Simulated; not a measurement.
A first try at an atomisation energy of LiTe, using the DFT code, driven from Python.

The cells in order, each with its output:

In [1]:
```python
from collections import Counter

import dft as az
```

In [2]:
```python
BASIS_SET = "def2-SVPD"
FUNCTIONAL = "PBE0"
```

In [3]:
```python
def energy(molecule, charge=0, unpaired=0):
    calc = (
        molecule.calculation()
        .basis(gaussian=BASIS_SET)
        .functional(FUNCTIONAL)
        .hubbard("Li", "p", u_eff=4.0)
    )
    if charge:
        calc = calc.charge(charge)
    if unpaired:
        calc = calc.spin("collinear", total=unpaired)
    report = calc.run(threads=1).report
    if report["published_state_doubts"]:
        print("  doubts:", report["published_state_doubts"])
    return report["free_energy_ev"]

molecule = (
    az.Crystal.molecule()
    .atom("Li", (0.0, 0.0, 0.0))
    .atom("Te", (0.0, 0.0, 2.605))
)
```

In [4]:
```python
# unpaired electrons of the ground-state atoms
unpaired = {"Li": 1, "Te": 2}
counts = Counter(site.symbol for site in molecule.cartesian_sites)
atom_energy = {s: energy(az.Crystal.molecule().atom(s, (0, 0, 0)), 0, unpaired[s]) for s in counts}
whole = energy(molecule, 0, 1)
for s, e in atom_energy.items():
    print(f"{s:2s} x{counts[s]}  {e:14.5f} eV")
print(f"LiTe: {whole:.5f} eV")
split = sum(counts[s] * e for s, e in atom_energy.items()) - whole
print(f"atomisation energy (no zero-point term): {split:.3f} eV, {split / sum(counts.values()):.3f} eV an atom")
```
```text
Traceback (most recent call last):
  File "<cell 4>", line 4, in <module>
    atom_energy = {s: energy(az.Crystal.molecule().atom(s, (0, 0, 0)), 0, unpaired[s]) for s in counts}
                      ~~~~~~^^^^^^^^^^^^^^^^^^^^^^^^^^^^^^^^^^^^^^^^^^^^^^^^^^^^^^^^^^
  File "<cell 3>", line 12, in energy
    report = calc.run(threads=1).report
             ~~~~~~~~^^^^^^^^^^^
  ...
dft.RefusalError: invalid value for `basis.gaussian`: such a run doesn't read hamiltonian.hubbard; remove what it names
```

Why does it end like this?

The fault: a Hubbard U isn't read in a Gaussian basis. The change:

```diff
--- before
+++ after
@@
         .functional(FUNCTIONAL)
-        .hubbard("Li", "p", u_eff=4.0)
     )
```

The cells in order, each with its output:

(earlier cells as before)

**Cell 3**
```python
def energy(molecule, charge=0, unpaired=0):
    calc = (
        molecule.calculation()
        .basis(gaussian=BASIS_SET)
        .functional(FUNCTIONAL)
    )
    if charge:
        calc = calc.charge(charge)
    if unpaired:
        calc = calc.spin("collinear", total=unpaired)
    report = calc.run(threads=1).report
    if report["published_state_doubts"]:
        print("  doubts:", report["published_state_doubts"])
    return report["free_energy_ev"]

molecule = (
    az.Crystal.molecule()
    .atom("Li", (0.0, 0.0, 0.0))
    .atom("Te", (0.0, 0.0, 2.605))
)
```

**Cell 4**
```python
# unpaired electrons of the ground-state atoms
unpaired = {"Li": 1, "Te": 2}
counts = Counter(site.symbol for site in molecule.cartesian_sites)
atom_energy = {s: energy(az.Crystal.molecule().atom(s, (0, 0, 0)), 0, unpaired[s]) for s in counts}
whole = energy(molecule, 0, 1)
for s, e in atom_energy.items():
    print(f"{s:2s} x{counts[s]}  {e:14.5f} eV")
print(f"LiTe: {whole:.5f} eV")
split = sum(counts[s] * e for s, e in atom_energy.items()) - whole
print(f"atomisation energy (no zero-point term): {split:.3f} eV, {split / sum(counts.values()):.3f} eV an atom")
```
Output:
```text
Li x1      -202.98135 eV
Te x1     -7292.30075 eV
LiTe: -7497.86735 eV
atomisation energy (no zero-point term): 2.585 eV, 1.293 eV an atom
```

What to keep in mind:
- Total energies depend on the basis set; only differences at equal settings carry meaning.
- The geometry is a force-field or estimated start, not a minimum of this method, and the basis set is short of its limit. All parts are taken at fixed geometry, without zero-point energy.
- def2 sets replace the cores of elements past krypton by effective core potentials.
- The species is open-shell (spin multiplicity 2).
- The spin-orbit lowering of heavy atoms is left out.
- The spin state was assumed, and another may lie lower.
- Run time: 3.7 s on 1 thread of Arm Neoverse V1 (shared host), peak memory 0.18 GiB.
